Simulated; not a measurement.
# ZnBr2: further runs on a relaxed guess, part 3 of 3

This session takes a relaxed cell of ZnBr2 and sets out to get its elastic tensor, locate the band edges and the effective masses and repeat the electronic structure at other levels of theory.

DFT PBE, scalar-relativistic, plane waves, PAW. The steps go on from the part before.

### Step 5. Level of theory: r2SCAN

Input file input.yaml:

```yaml
crystal:
  lattice:
    - [7.847153603, 0.0, 0.0]
    - [0.0, 6.6155958372, 0.0]
    - [-1.2048670947, 0.0, 7.7947795154]
  atoms:
    - { symbol: Zn, position: [0.957295699, 0.2241847055, 0.6521972967] }
    - { symbol: Zn, position: [0.042704301, 0.7241847055, 0.3478027033] }
    - { symbol: Zn, position: [0.358898127, 0.0220692326, 0.0532467855] }
    - { symbol: Zn, position: [0.641101873, 0.5220692326, 0.9467532145] }
    - { symbol: Br, position: [0.115525195, 0.376940303, 0.4418469499] }
    - { symbol: Br, position: [0.884474805, 0.876940303, 0.5581530501] }
    - { symbol: Br, position: [0.1190832979, 0.2463452237, 0.9427700418] }
    - { symbol: Br, position: [0.6727538256, 0.3712931883, 0.6674675924] }
    - { symbol: Br, position: [0.3272461744, 0.8712931883, 0.3325324076] }
    - { symbol: Br, position: [0.8809167021, 0.7463452237, 0.0572299582] }
    - { symbol: Br, position: [0.599567467, 0.2589060526, 0.1507756644] }
    - { symbol: Br, position: [0.400432533, 0.7589060526, 0.8492243356] }
basis:
  ecutwfc: 500
kpoints:
  mp_grid: { grid: [4, 4, 4] }
  band_path:
    path:
      - [0.0, 0.0, 0.0]
      - [0.0, 0.5, 0.0]
      - [0.0, 0.5, 0.5]
      - [0.0, 0.0, 0.5]
      - [0.0, 0.0, 0.0]
      - [-0.5, 0.0, 0.5]
      - [-0.5, 0.5, 0.5]
      - [0.0, 0.5, 0.0]
      - [-0.5, 0.5, 0.0]
      - [-0.5, 0.0, 0.0]
      - [0.0, 0.0, 0.0]
    npoints: 10
hamiltonian:
  xc: r2scan
scf:
  occupations: { method: gaussian, width: 0.02 }
  n_extra_bands: 30
output:
  forces: true
  stress: true
  eigenvalues: true
  populations: true
  dos: { projected: true, de: 0.02, nscf_kmesh: { grid: [6, 6, 6] } }
  bader: false
  write_density: true
  write_potential: true
  elf: true
  volumetric_format: npy
```

Started as:

```
> dft run input.yaml --threads 4 --pin off --max-ram 8192MiB --backend cpu --events-out ev --progress --plain --runs-dir out
```

What it wrote:

```text
Warning: RAYON_NUM_THREADS=4 ignored (pool sized by the plan → 4); use --threads N
scf.n_extra_bands = 30 over 52 filled bands (N_el = 104.0): the run solves 82 bands
Engine: dft, x86_64-unknown-linux-gnu
Pseudopotentials: kind: paw
Pseudopotential: Zn, paw, valence charge 12, recommended cutoff 500 eV (meta_gga), Zn.paw
Pseudopotential: Br, paw, valence charge 7, recommended cutoff 500 eV (meta_gga), Br.paw
Functional definition: r2SCAN
  parameter k0 = 0.174
  parameter k1 = 0.065
  parameter a1 = 4.9479
  exchange = r2scan_x(k0 = k0, k1 = k1, a1 = a1)
  correlation = r2scan_c
Crystal: 12 atoms, lattice volume = 404.655 Å³
Basis set: ecut = 500 eV, 10241 PW (Γ), exchange–correlation on 240×200×240 points (64 copies of the dense FFT grid, shifted against one another)
Bands: 82, of which v1, the nominal top of the filled ones, is band 52 counted from 1 (51 counted from 0)
Symmetry: 2 space group operations
Space group: P21 (ITA 4), of the structure as read, at distance tolerance 7.4e-5 Å
k-points: 30 of 64 (time reversal used)
Non-local potential: Zn, projectors of the file, l = 0: 2, l = 1: 2, l = 2: 3, l = 3: 1
Non-local potential: Br, projectors of the file, l = 0: 2, l = 1: 2, l = 2: 2
PAW form: soft (Blöchl's): semilocal exchange-correlation on the pseudo side does not see the compensation charge
PAW frozen core: Zn, regenerated for the run's functional (the file was generated under x = pbe(κ = 0.804, μ = 0.2195149727645171), c = pbe(β = 0.06672455060314922))
PAW frozen core: Br, regenerated for the run's functional (the file was generated under x = pbe(κ = 0.804, μ = 0.2195149727645171), c = pbe(β = 0.06672455060314922))
PAW one-centre angular grid: Zn, 590 points (default); XC on 261 of its mesh's 2673 points in the sphere
PAW one-centre angular grid: Br, 302 points (default); XC on 160 Gauss nodes
Initial density: superposition of atomic densities (neutral atoms: chi_scale 0, normalization atom), corrected by the library's trained network
Initial wavefunctions: pseudopotential atomic-orbital guess
Functional: x = r2scan, c = r2scan; τ floored in thin density (d = 2e-4 eV/Å³)
SCF iter   1: F=—  HF=-35657.689780 eV  |F-HF|=—  |Δ(HF+E_count)|=         —  Δρ=9.72e-3  dr2=1.82e-1  dr2_τ=3.12e-2  ethr=1.77e-3  ⟨swp⟩=7.2  Hψ=12721  notcnv=0  defer=333
preconditioner: auto → Resta (q_TF=auto, 2.175 Å⁻¹)  ε∞=2.8  [insulator: Δε(μ)=3.696 eV  Ē_g=13.917 eV  σ=0.020 eV  W_gap=1.00  n_scr=78 (ndim 8)  ℏωp=18.8 eV  f_vac=0.161  D(μ)=0.00/eV (n_scr^D=0)  ε∞_Penn≈2.8]
SCF iter   2: F=—  HF=-35657.675970 eV  |F-HF|=—  |Δ(HF+E_count)|=   1.38e-2  Δρ=1.39e-3  dr2=1.16e-2  dr2_τ=8.60e-4  ethr=1.75e-4  ⟨swp⟩=2.0  Hψ=4311  notcnv=0  defer=775
SCF iter   3: F=—  HF=-35657.671775 eV  |F-HF|=—  |Δ(HF+E_count)|=   4.20e-3  Δρ=1.96e-3  dr2=8.11e-3  dr2_τ=5.57e-5  ethr=1.12e-5  ⟨swp⟩=2.0  Hψ=3351  notcnv=0  defer=775
SCF iter   4: F=—  HF=-35657.671461 eV  |F-HF|=—  |Δ(HF+E_count)|=   3.14e-4  Δρ=7.79e-4  dr2=1.61e-3  dr2_τ=1.15e-5  ethr=7.80e-6  ⟨swp⟩=1.0  Hψ=1685  notcnv=0  defer=775
SCF iter   5: F=—  HF=-35657.671375 eV  |F-HF|=—  |Δ(HF+E_count)|=   8.60e-5  Δρ=1.55e-4  dr2=9.09e-5  dr2_τ=7.73e-7  ethr=1.55e-6  ⟨swp⟩=2.0  Hψ=3020  notcnv=0  defer=775
SCF iter   6: F=—  HF=-35657.671161 eV  |F-HF|=—  |Δ(HF+E_count)|=   2.14e-4  Δρ=3.79e-5  dr2=3.54e-6  dr2_τ=9.77e-8  ethr=8.74e-8  ⟨swp⟩=2.9  Hψ=3212  notcnv=0  defer=775
SCF iter   7: F=—  HF=-35657.671160 eV  |F-HF|=—  |Δ(HF+E_count)|=   6.54e-7  Δρ=1.19e-5  dr2=3.99e-7  dr2_τ=2.25e-8  ethr=3.40e-9  ⟨swp⟩=2.0  Hψ=2992  notcnv=0  defer=775
SCF iter   8: F=-35657.671160 eV  HF=-35657.671160 eV  |F-HF|=5.86e-8  |Δ(HF+E_count)|=   1.91e-9  Δρ=3.25e-6  dr2=4.77e-8  dr2_τ=9.58e-10  ethr=9.62e-11  ⟨swp⟩=19.2  Hψ=22913  notcnv=0
SCF 1 converged in 8 iterations: F = -35657.671160 eV  dr2 = 4.77e-8
NSCF: frozen V_eff on 101 k-points
NSCF: frozen V_eff on 80 k-points
SCF converged after 8 iterations
Free energy (F): -35657.671160 eV
Harris-Foulkes:  -35657.671160 eV  (|F-HF|=5.86e-8)
Internal energy: -35657.671160 eV  (E = F + TS)
E sigma→0 (E₀):  -35657.671160 eV
Fermi energy:    2.197677 eV
--- Per-component energies (eV) ---
  E_band       = -469.306238
  E_kinetic    = 1584.090540
  E_local      = -11996.660440  (includes V_loc(G=0)·N_el)
  E_nonlocal   = 3044.412034
  E_hartree    = 4854.640991
  E_xc         = -2492.593675
  E_vxc        = -1118.459318  (∫ρ·V_xc dr)
  E_paw        = -25575.473436  (= ΣΔE_a)
  E_vpaw       = -1749.869792  (= ΣTr[D̂ρ^β])
  E_aug_tail   = -0.000228  (compensation charges beyond the density's cutoff)
  E_vtau       = 57.901493  (kinetic-family band-sum trace: ∫τ·v_τ [+ j·A + Jᵃ·Aᵃ] dr)
  E_ewald      = -5074.090922
  E_core_change = -1.996025  (= ΣΔE_core)
  E_smearing   = -0.000000  (= −TS)
  E_closure    = -0.000000  (closes the sum)
  Σ components = -35657.671160   (vs F -35657.671160, Δ=0.00e0)
--- Forces (eV/Å), atoms counted from 1 ---
  atom   1  Zn    -0.02586488     0.00266912    -0.01022199
  atom   2  Zn     0.02586488     0.00266912     0.01022199
  atom   3  Zn    -0.01278211    -0.00232401     0.03860917
  atom   4  Zn     0.01278211    -0.00232401    -0.03860917
  atom   5  Br    -0.12636270     0.05416614     0.04977063
  atom   6  Br     0.12636270     0.05416614    -0.04977063
  atom   7  Br     0.04098604    -0.08450588    -0.06952056
  atom   8  Br     0.10144604    -0.00072066     0.12767906
  atom   9  Br    -0.10144604    -0.00072066    -0.12767906
  atom  10  Br    -0.04098604    -0.08450588     0.06952056
  atom  11  Br    -0.03970580     0.03071035    -0.13228514
  atom  12  Br     0.03970580     0.03071035     0.13228514
  max |Σ_I F_I| component: 9.89e-6 eV/Å
--- Stress (GPa, compression-positive) ---
       -1.293440       0.000000       0.009320
        0.000000      -1.268529       0.000000
        0.009320       0.000000      -1.370779
  P = ⅓ Tr σ = -1.3109 GPa (-13.109 kbar)
--- Band table (eV; the first three rows and the last of 30) ---
  k-point 0: bands = ["-13.7672", "-13.4735", "-13.3629", "-13.3490", "-13.3329", "-13.3257", "-13.2457", "-13.2066", "-5.3036", "-5.2858", "-5.2486", "-5.2419", "-5.2132", "-5.1874", "-5.1511", "-5.1121", "-5.0349", "-5.0320", "-5.0012", "-4.9999", "-4.9649", "-4.9489", "-4.9372", "-4.9180", "-4.9180", "-4.9031", "-4.8860", "-4.8806", "-3.6895", "-3.6320", "-3.2329", "-2.1357", "-1.9941", "-1.8813", "-1.7229", "-1.4688", "-1.2898", "-1.1180", "-1.0425", "-1.0021", "-0.7232", "-0.6842", "-0.6290", "-0.5309", "-0.2727", "-0.0974", "-0.0568", "-0.0126", "0.1669", "0.2084", "0.2756", "0.3568", "4.0386", "5.6239", "5.6596", "6.2343", "7.2634", "7.4447", "7.7127", "7.7997", "8.0895", "8.1989", "8.6490", "8.7784", "9.0578", "9.1063", "9.5861", "9.7399", "9.8459", "9.8488", "10.2335", "10.3380", "10.5132", "10.8123", "11.1319", "11.1965", "11.3707", "11.5574", "11.6595", "12.2309", "12.3080", "12.4287"]
  k-point 1: bands = ["-13.7336", "-13.5280", "-13.3627", "-13.3406", "-13.3298", "-13.3041", "-13.2517", "-13.2166", "-5.3046", "-5.2820", "-5.2581", "-5.2397", "-5.2170", "-5.1917", "-5.1646", "-5.1033", "-5.0358", "-5.0055", "-4.9985", "-4.9949", "-4.9688", "-4.9501", "-4.9409", "-4.9268", "-4.9075", "-4.9066", "-4.8885", "-4.8860", "-3.7512", "-3.6233", "-3.0225", "-2.2813", "-1.8700", "-1.7780", "-1.6665", "-1.5214", "-1.3851", "-1.1648", "-1.0237", "-0.9710", "-0.8854", "-0.6203", "-0.4590", "-0.4383", "-0.3249", "-0.2352", "-0.0587", "-0.0328", "-0.0079", "0.1255", "0.2185", "0.3195", "4.3921", "5.3497", "5.9812", "6.3271", "7.3223", "7.4484", "7.6097", "7.8073", "8.0339", "8.2683", "8.4823", "8.6177", "9.0224", "9.2802", "9.6499", "9.6760", "9.9873", "10.2038", "10.2523", "10.4033", "10.6134", "10.7029", "10.8719", "11.2716", "11.3399", "11.4332", "11.7615", "12.0268", "12.1525", "12.3327"]
  k-point 2: bands = ["-13.6655", "-13.6136", "-13.3475", "-13.3438", "-13.3145", "-13.3042", "-13.2464", "-13.2350", "-5.3054", "-5.2725", "-5.2718", "-5.2330", "-5.2288", "-5.2006", "-5.1619", "-5.1019", "-5.0331", "-4.9971", "-4.9919", "-4.9733", "-4.9689", "-4.9637", "-4.9417", "-4.9252", "-4.9167", "-4.9054", "-4.8909", "-4.8902", "-3.7850", "-3.6126", "-2.7651", "-2.4436", "-1.8053", "-1.7809", "-1.5794", "-1.4624", "-1.4055", "-1.2648", "-1.0042", "-0.9089", "-0.8981", "-0.6468", "-0.5290", "-0.4389", "-0.3259", "-0.2097", "-0.1670", "-0.1349", "-0.0931", "0.1348", "0.1879", "0.2495", "4.9144", "5.1278", "5.9862", "6.5368", "7.2767", "7.4328", "7.5379", "7.7776", "7.9654", "8.2641", "8.4174", "8.7999", "9.1369", "9.2541", "9.6095", "9.6131", "10.0782", "10.0892", "10.3731", "10.5644", "10.5840", "10.6821", "10.8293", "11.1785", "11.2192", "11.4667", "11.9085", "12.1049", "12.2927", "12.3532"]
  k-point 29: bands = ["-13.5313", "-13.5313", "-13.4191", "-13.4191", "-13.3302", "-13.3302", "-13.2629", "-13.2629", "-5.2810", "-5.2810", "-5.2516", "-5.2516", "-5.2068", "-5.2068", "-5.1506", "-5.1506", "-5.0182", "-5.0182", "-4.9965", "-4.9965", "-4.9535", "-4.9535", "-4.9466", "-4.9466", "-4.9309", "-4.9309", "-4.8987", "-4.8987", "-3.4812", "-3.4812", "-2.9896", "-2.9896", "-1.7408", "-1.7408", "-1.3816", "-1.3816", "-1.1887", "-1.1887", "-0.8717", "-0.8717", "-0.7338", "-0.7338", "-0.5140", "-0.5140", "-0.2560", "-0.2560", "-0.1466", "-0.1466", "-0.0774", "-0.0774", "0.1531", "0.1531", "5.1626", "5.1626", "6.0906", "6.0906", "7.4841", "7.4841", "7.8641", "7.8641", "8.2644", "8.2644", "8.5639", "8.5639", "8.9208", "8.9208", "9.1789", "9.1789", "9.4051", "9.4051", "10.3332", "10.3332", "10.8296", "10.8296", "11.1919", "11.1919", "11.5082", "11.5082", "11.7199", "11.7199", "12.2847", "12.2847"]
--- Löwdin populations: 12 sites ---
  site symbol       q [e]
     0     Zn     10.6989
     1     Zn     10.6989
     2     Zn     10.7007
     3     Zn     10.7007
     4     Br      7.5552
     5     Br      7.5552
     6     Br      7.5641
     7     Br      7.5547
     8     Br      7.5547
     9     Br      7.5641
    10     Br      7.5501
    11     Br      7.5501
  spilling = 0.007238 (of n_electrons = 104.000000)
```

Run time: 97 s. Hardware: 4 threads of AMD EPYC 9R45 (Zen 5), shared host; peak memory 3.5 GiB.

Per atom:

| atom | Löwdin electrons |
| --- | --- |
| Zn1 | 10.70 |
| Zn2 | 10.70 |
| Zn3 | 10.70 |
| Zn4 | 10.70 |
| Br5 | 7.56 |
| Br6 | 7.56 |
| Br7 | 7.56 |
| Br8 | 7.55 |
| Br9 | 7.55 |
| Br10 | 7.56 |
| Br11 | 7.55 |
| Br12 | 7.55 |

The Löwdin counts miss 0.75 of the 104 electrons, which the atomic orbitals do not span, so they are no charges.

From bands.tsv, the levels nearest the gap at the path's corners, in eV from the valence-band top:

| point | band 49 | band 50 | band 51 | band 52 | band 53 | band 54 | band 55 | band 56 |
| --- | --- | --- | --- | --- | --- | --- | --- | --- |
| Γ | -0.19 | -0.15 | -0.08 | 0.00 | 3.68 | 5.27 | 5.30 | 5.88 |
| Z | -0.29 | -0.29 | -0.19 | -0.19 | 4.85 | 4.85 | 5.14 | 5.14 |
| D | -0.41 | -0.41 | -0.20 | -0.20 | 4.96 | 4.96 | 5.45 | 5.45 |
| B | -0.45 | -0.22 | -0.17 | -0.11 | 4.56 | 4.77 | 5.63 | 6.18 |
| Γ | -0.19 | -0.15 | -0.08 | 0.00 | 3.68 | 5.27 | 5.30 | 5.88 |
| A | -0.43 | -0.31 | -0.23 | -0.14 | 4.84 | 4.98 | 5.31 | 6.07 |
| E | -0.43 | -0.43 | -0.20 | -0.20 | 4.81 | 4.81 | 5.73 | 5.73 |
| Z | -0.29 | -0.29 | -0.19 | -0.19 | 4.85 | 4.85 | 5.14 | 5.14 |
| C2 | -0.25 | -0.25 | -0.19 | -0.19 | 4.61 | 4.61 | 5.52 | 5.52 |
| Y2 | -0.31 | -0.19 | -0.15 | -0.14 | 4.47 | 4.67 | 5.43 | 5.68 |
| Γ | -0.19 | -0.15 | -0.08 | 0.00 | 3.68 | 5.27 | 5.30 | 5.88 |

Highest filled and lowest empty level along the path:

```
distance (1/Å)  highest filled (eV)  lowest empty (eV)
          0.00                 0.00               3.68
          0.19                -0.13               3.97
          0.38                -0.16               4.57
          0.56                -0.21               4.86
          0.72                -0.23               4.91
          0.88                -0.20               4.96
          1.07                -0.17               4.73
          1.26                -0.12               4.58
          1.43                -0.08               4.41
          1.59                -0.02               3.92
          1.76                 0.00               3.68
          1.97                -0.07               4.07
          2.18                -0.14               4.79
          2.38                -0.17               4.78
          2.57                -0.15               4.71
          2.76                -0.20               4.81
          2.97                -0.23               4.80
          3.18                -0.21               4.83
          3.36                -0.19               4.82
          3.53                -0.20               4.67
          3.69                -0.19               4.61
          3.88                -0.12               4.56
          4.07                -0.13               4.48
          4.24                -0.11               4.33
          4.41                -0.03               3.89
          4.57                 0.00               3.68
```

States per cell in windows of 1 eV, from dos.tsv and pdos.tsv (zero at the valence-band top):

```
from  to  total  Zn 4s  Zn 3d  Br 4p
  -5  -4   1.91   0.51   0.19   1.15
  -4  -3   5.12   1.08   0.39   3.36
  -3  -2   5.53   0.18   0.25   4.91
  -2  -1  14.02   0.12   0.53  13.02
  -1   0  21.42   0.03   0.65  20.54
   0   1   0.00   0.00   0.00   0.00
   1   2   0.00   0.00   0.00   0.00
   2   3   0.00   0.00   0.00   0.00
   3   4   0.07   0.04   0.00   0.02
   4   5   3.38   1.92   0.00   0.89
   5   6   4.22   2.17   0.00   1.16
   6   7   3.17   0.22   0.00   0.15
   7   8   8.55   0.18   0.00   0.20
   8   9   9.28   0.15   0.00   0.19
```

A further 56 or so states lie below the table's range.

Density in a lattice plane of the grid's cell (edges 7.85 and 7.89 Å, at 0.246 of the third edge), which holds Zn and Br.

Ten even steps from '0' (0.00 e/Å³) to '9' (32.34 e/Å³):
```
000000000000000000000000
000000000000000000000000
000000000000000000000000
000000000000000000000000
000000000000000000000000
100000000000000000000002
300000000000000000000049
000000000000000000000011
000000000000000000000000
000000000000000000000000
000000000000000000000000
000000000000000000000000
000000000000000000000000
000000000000000000000000
000000000000000000000000
000000000000000000000000
000000000000000000000000
000000000000000000000000
000000000000000000000000
000000000000000000000000
```
Columns run along the first of these edges and rows up along the second, over one cell in 24 and 20 even steps from the bottom left corner. Atoms in the plane (fractional): Zn at (0.96, 0.65), Br at (0.12, 0.94), Br at (0.60, 0.15).

ELF in the same plane.

Ten even steps from '0' (0.00) to '9' (0.91):
```
970018962002344310000048
971059962000000000000037
899999851000000133310025
368887520000025777752112
112432100000368999863111
011100000002689999972100
011110000003799999862100
012344310002789998741100
136777641001578886421111
478888751000134542100112
789999841000000000000014
899998730000000000000026
899997410000135554100026
788863000003689998620004
232100000026899999851001
000000000158983279972000
012222100168930069972000
578876410158951499851001
899998731137899998620016
997258851025788875200048
```
Columns run along the first of these edges and rows up along the second, over one cell in 24 and 20 even steps from the bottom left corner. Atoms in the plane (fractional): Zn at (0.96, 0.65), Br at (0.12, 0.94), Br at (0.60, 0.15).

Both are smooth fields of the valence electrons: close to the nuclei they are not physical.

Outside the cores ELF peaks at 0.92 beside Br, off the lines to its neighbours, 0.9 Å from Br; 0.88 in the shell around Br, 0.9 Å from Br.

### Step 6. Changing settings: xc pbe, dispersion d3bj, ecutwfc left out

input.yaml, as its differences from that of step 5:

```diff
@@ -18,35 +18,12 @@
     - { symbol: Br, position: [0.400432533, 0.7589060526, 0.8492243356] }
-basis:
-  ecutwfc: 500
 kpoints:
   mp_grid: { grid: [4, 4, 4] }
-  band_path:
-    path:
-      - [0.0, 0.0, 0.0]
-      - [0.0, 0.5, 0.0]
-      - [0.0, 0.5, 0.5]
-      - [0.0, 0.0, 0.5]
-      - [0.0, 0.0, 0.0]
-      - [-0.5, 0.0, 0.5]
-      - [-0.5, 0.5, 0.5]
-      - [0.0, 0.5, 0.0]
-      - [-0.5, 0.5, 0.0]
-      - [-0.5, 0.0, 0.0]
-      - [0.0, 0.0, 0.0]
-    npoints: 10
 hamiltonian:
-  xc: r2scan
+  xc: pbe
+  dispersion: d3bj
 scf:
   occupations: { method: gaussian, width: 0.02 }
-  n_extra_bands: 30
 output:
   forces: true
+  eigenvalues: true
   stress: true
-  eigenvalues: true
-  populations: true
-  dos: { projected: true, de: 0.02, nscf_kmesh: { grid: [6, 6, 6] } }
-  bader: false
-  write_density: true
-  write_potential: true
-  elf: true
-  volumetric_format: npy
```

Started as:

```
> dft run input.yaml --threads 4 --pin off --max-ram 8192MiB --backend cpu --events-out ev --progress --plain --runs-dir out
```

What it wrote, shortened:

```text
Warning: RAYON_NUM_THREADS=4 ignored (pool sized by the plan → 4); use --threads N
[...]
[... 4 set-up lines as earlier in the session ...]
[...]
Crystal: 12 atoms, lattice volume = 404.655 Å³
[...]
  atom   5  Br     0.00038782    -0.01885810    -0.00721916
  atom   6  Br    -0.00038782    -0.01885810     0.00721916
  atom   7  Br    -0.00982540     0.01465640     0.01695350
  atom   8  Br     0.00195889     0.00081089    -0.00019959
[...]
--- Stress (GPa, compression-positive) ---
       -1.107868       0.000000       0.016351
        0.000000      -1.096223       0.000000
        0.016351       0.000000      -1.107172
  P = ⅓ Tr σ = -1.1038 GPa (-11.038 kbar)
--- Band table (eV; the first three rows and the last of 30) ---
[...]
```

Wall time 7 s (4 threads of AMD EPYC 9R45 (Zen 5), shared host); peak memory 1.2 GiB.

| run | ending | energy change | pressure (GPa) | gap (eV) | force (eV/Å) | cycles | time |
| --- | --- | --- | --- | --- | --- | --- | --- |
| step 5 | converged | - | -1.3 | 3.68 | 0.16 | 8 | 97 s |
| variant | converged | not comparable | -1.1 | 3.10 | 0.02 | 8 | 7 s |

A change of functional puts the total energy on another scale; the gap on the mesh goes from 3.68 to 3.10 eV and the largest force goes from 0.16 to 0.02 eV/Å. The dispersion term and cutoff changed too.

### Step 7. Comparison of the levels of theory

| level | gap (eV) | pressure (GPa) | CPU time | against the first |
| --- | --- | --- | --- | --- |
| PBE | 3.10 | 0.0 | 3 min | × 1 |
| r2SCAN | 3.68 | -1.3 | 6.4 min | × 2.1 |

All at the geometry relaxed with the first.

### Step 8. Results

The summary covers parts 1 to 3.

```
                                                quantity                                         value
                             C11, C12, C44 (relaxed-ion)                                  11, 7, 7 GPa
                             C33, C13, C66 (relaxed-ion)                                  16, 3, 9 GPa
                            B, G, E (Hill) (relaxed-ion)                                  8, 5, 13 GPa
                             Poisson ratio (relaxed-ion)                                          0.22
                                       Debye temperature                                         122 K
largest piezoelectric component e, in size (relaxed-ion)                                     0.04 C/m²
                                       gap over the zone                               3.10 eV, direct
           valence top, conduction bottom (fractional k)  (0.000, 0.000, 0.000), (0.000, 0.000, 0.000)
                                             hole masses  0.62 to 5.39 m0 along the directions sampled
                                         electron masses  0.36 to 0.42 m0 along the directions sampled
                                            gap (r2SCAN)                   3.68 eV, direct on the path
```

The tensor is positive definite (least eigenvalue 4 GPa), so the crystal resists every homogeneous strain. B/G = 1.46 lies under 1.75, which by Pugh's rule of thumb suggests brittle behaviour; Young's modulus ranges from about 7 to 21 GPa with direction. Lacking a centre of inversion, it is piezoelectric, with |d| up to 10.4 pC/N. Electron masses come out at 0.36 to 0.42 and hole masses at 0.62 to 5.39 m0. These cover the sampled directions only. The gap runs from 3.10 eV with PBE to 3.68 eV with r2SCAN. At this fixed cell r2SCAN gives -1.3 GPa, so it would relax to a smaller volume. r2SCAN cost 2.1 times the CPU time of PBE on a shared host.
